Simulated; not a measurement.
**CCSD/6-31G(d) (spherical functions) run of C6H6S (benzenethiol)**

Aim: the energy change on altering one bond length of C6H6S (benzenethiol) at CCSD/6-31G* (spherical functions), from 2 runs. 

Program for the calculation: unnamed code.

48 further runs of the same task are left out: 48 set aside as unsound or not needed. Runs told in other sessions of the task aren't counted.

## 1. The system as given

C6H6S has 13 atoms, charge 0, and is taken as a singlet. As SMILES, `Sc1ccccc1`. The shape is that of a PBE0-D4/def2-TZVP optimisation. This is one conformer, not always the lowest.

Bond lengths: S1–C2 1.758 Å, C2–C3 1.393 Å, C3–C4 1.385 Å, C4–C5 1.387 Å, C5–C6 1.387 Å, C2–C7 1.392 Å, C6–C7 1.385 Å, S1–H8 1.341 Å, C3–H9 1.084 Å, C4–H10 1.084 Å, C5–H11 1.083 Å, C6–H12 1.084 Å, C7–H13 1.084 Å. Some angles: S1–C2–C3 117.7°, S1–C2–C7 122.9°, C3–C2–C7 119.4°, C2–C3–C4 120.1°, C3–C4–C5 120.5°, C4–C5–C6 119.3°, C5–C6–C7 120.6°, C2–C7–C6 120.0°, C2–S1–H8 96.7°, C2–C3–H9 119.9°.

## 2. A single-point energy at CCSD/6-31G(d) (spherical functions)

Contents of in.yaml:

```yaml
crystal:
  periodic: [false, false, false]
  atoms:
    - {symbol: S, position_ang: [-0.062600, -2.200610, 1.801610]}
    - {symbol: C, position_ang: [-0.000050, -0.836960, 0.693150]}
    - {symbol: C, position_ang: [1.217680, -0.176770, 0.547240]}
    - {symbol: C, position_ang: [1.323080, 0.903610, -0.312210]}
    - {symbol: C, position_ang: [0.222260, 1.339350, -1.034960]}
    - {symbol: C, position_ang: [-0.989430, 0.681260, -0.888850]}
    - {symbol: C, position_ang: [-1.105230, -0.400620, -0.031310]}
    - {symbol: H, position_ang: [-1.356920, -2.496730, 1.613870]}
    - {symbol: H, position_ang: [2.083530, -0.510680, 1.108170]}
    - {symbol: H, position_ang: [2.276840, 1.408260, -0.416290]}
    - {symbol: H, position_ang: [0.308070, 2.184930, -1.706610]}
    - {symbol: H, position_ang: [-1.858380, 1.010610, -1.447280]}
    - {symbol: H, position_ang: [-2.058830, -0.905630, 0.073490]}
basis:
  gaussian:
    orbitals: 6-31G_st_-spherical.json
correlation:
  method: ccsd
  frozen_orbitals: {C: 1, H: 0, S: 5}
scf:
  omitted_lower_state_checks: [cluster_reference, increment]
accuracy: high
magnetization:
  spin_polarized: false
  initial_magnetization: 0
```

The basis set 6-31G* is read from a file made from the Basis Set Exchange's data (not shown).

The run is started by

```bash
$ dft run in.yaml --threads 1 --pin off --max-ram 3480MiB --events-out events.jsonl --progress --plain --runs-dir runs
```

The log of the run, cut to the lines that bear on the results:

```text
Warning: RAYON_NUM_THREADS=1 ignored (pool sized by the plan → 1); use --threads N
Functional definition: HF
  name "HF"
[...]
2797 factors; integrals over basis functions are off by at most 4.0e-9 eV
[...]
mean field -17094.36524657 eV, -628.2063358343 hartree, gradient 9.9e-9 eV, S^2 0.000000; 0 other end points of the search recorded, 0 dependent functions left out; unrestricted orbitals would lower it
11 core orbitals not correlated: weight in the atoms' cores, before any rotation towards them, 1.000 or more for the frozen orbitals, at most 0.000 for the correlated occupied ones
reference -17094.36524657 eV, -628.2063358343 hartree; 18, 18 occupied and 85, 85 virtual orbitals, 2797 factors
second order -23.65419683 eV of doubles, -0.00000000 eV of singles
cycle   1  -24.05168131 eV  change   -4.0e-1 eV  update   1.2e-1
[...]
cycle  22  -24.95855777 eV  change  -7.8e-10 eV  update   2.0e-9
Total energy: -17119.32380434 eV, -629.1235459150 hartree
Checks for a lower state left out: cluster_reference, increment
```

It took 36 s on 1 thread of Intel Xeon Platinum 8488C (Sapphire Rapids), shared host; peak memory 1.1 GiB.

## 3. The distorted shape

Contents of input.yaml:

```yaml
crystal:
  periodic: [false, false, false]
  atoms:
    - symbol: S
      position_ang: [-0.205702, -2.276328, 1.817226]
    - symbol: C
      position_ang: [-0.143152, -0.912678, 0.708766]
    - symbol: C
      position_ang: [1.074578, -0.252488, 0.562856]
    - symbol: C
      position_ang: [1.179978, 0.827892, -0.296594]
    - symbol: C
      position_ang: [0.079158, 1.263632, -1.019344]
    - symbol: C
      position_ang: [-1.132532, 0.605542, -0.873234]
    - symbol: C
      position_ang: [-1.248332, -0.476338, -0.015694]
    - symbol: H
      position_ang: [-1.500022, -2.572448, 1.629486]
    - symbol: H
      position_ang: [1.940428, -0.586398, 1.123786]
    - symbol: H
      position_ang: [2.276840, 1.408260, -0.416290]
    - symbol: H
      position_ang: [0.164968, 2.109212, -1.690994]
    - symbol: H
      position_ang: [-2.001482, 0.934892, -1.431664]
    - symbol: H
      position_ang: [-2.201932, -0.981348, 0.089106]
basis:
  gaussian:
    orbitals: 6-31G_st_-spherical.json
accuracy: high
scf:
  omitted_lower_state_checks: [cluster_reference, increment]
correlation:
  method: ccsd
  frozen_orbitals: {C: 1, H: 0, S: 5}
```

The basis set 6-31G* is read from a file made from the Basis Set Exchange's data (not shown).

The run is started by

```bash
$ dft run input.yaml --threads 1 --pin off --max-ram 3480MiB --events-out events.jsonl --progress --plain --runs-dir runs
```

The log of the run, cut to the lines that bear on the results:

```text
Warning: RAYON_NUM_THREADS=1 ignored (pool sized by the plan → 1); use --threads N
Functional definition: HF
  name "HF"
[...]
2799 factors; integrals over basis functions are off by at most 4.1e-9 eV
[...]
mean field -17093.94555448 eV, -628.1909124346 hartree, gradient 1.4e-8 eV, S^2 0.000000; 0 other end points of the search recorded, 0 dependent functions left out; unrestricted orbitals would lower it
11 core orbitals not correlated: weight in the atoms' cores, before any rotation towards them, 1.000 or more for the frozen orbitals, at most 0.000 for the correlated occupied ones
reference -17093.94555448 eV, -628.1909124346 hartree; 18, 18 occupied and 85, 85 virtual orbitals, 2799 factors
second order -23.73749998 eV of doubles, -0.00000000 eV of singles
cycle   1  -24.12474195 eV  change   -3.9e-1 eV  update   1.3e-1
[...]
cycle  24  -25.05434170 eV  change  -1.6e-10 eV  update  4.3e-10
Total energy: -17118.99989618 eV, -629.1116425098 hartree
Checks for a lower state left out: cluster_reference, increment
```

Wall time 40 s (1 thread of Intel Xeon Platinum 8488C (Sapphire Rapids), shared host); peak memory 1.1 GiB.

## 4. Results

At CCSD/6-31G* (spherical functions), 11 core orbitals frozen:

```
                                                          quantity          value
                                         first shape: total energy  -629.12355 Eh
         first shape: correlation energy (11 core orbitals frozen)     -917.2 mEh
                                        first shape: T1 diagnostic          0.011
                                     distorted shape: total energy  -629.11164 Eh
     distorted shape: correlation energy (11 core orbitals frozen)     -920.7 mEh
                                    distorted shape: T1 diagnostic          0.011
energy change with the C4–H10 bond stretched from 1.084 to 1.247 Å       0.324 eV
```

In words: With the C4–H10 bond stretched from 1.084 to 1.247 Å the energy rises by 0.32 eV (7.5 kcal/mol). The first shape isn't relaxed at this level, so the change isn't measured from a minimum. The restricted solution (first shape) is unstable to spin breaking: an unrestricted one lies lower. The restricted solution (distorted shape) is unstable to spin breaking: an unrestricted one lies lower.
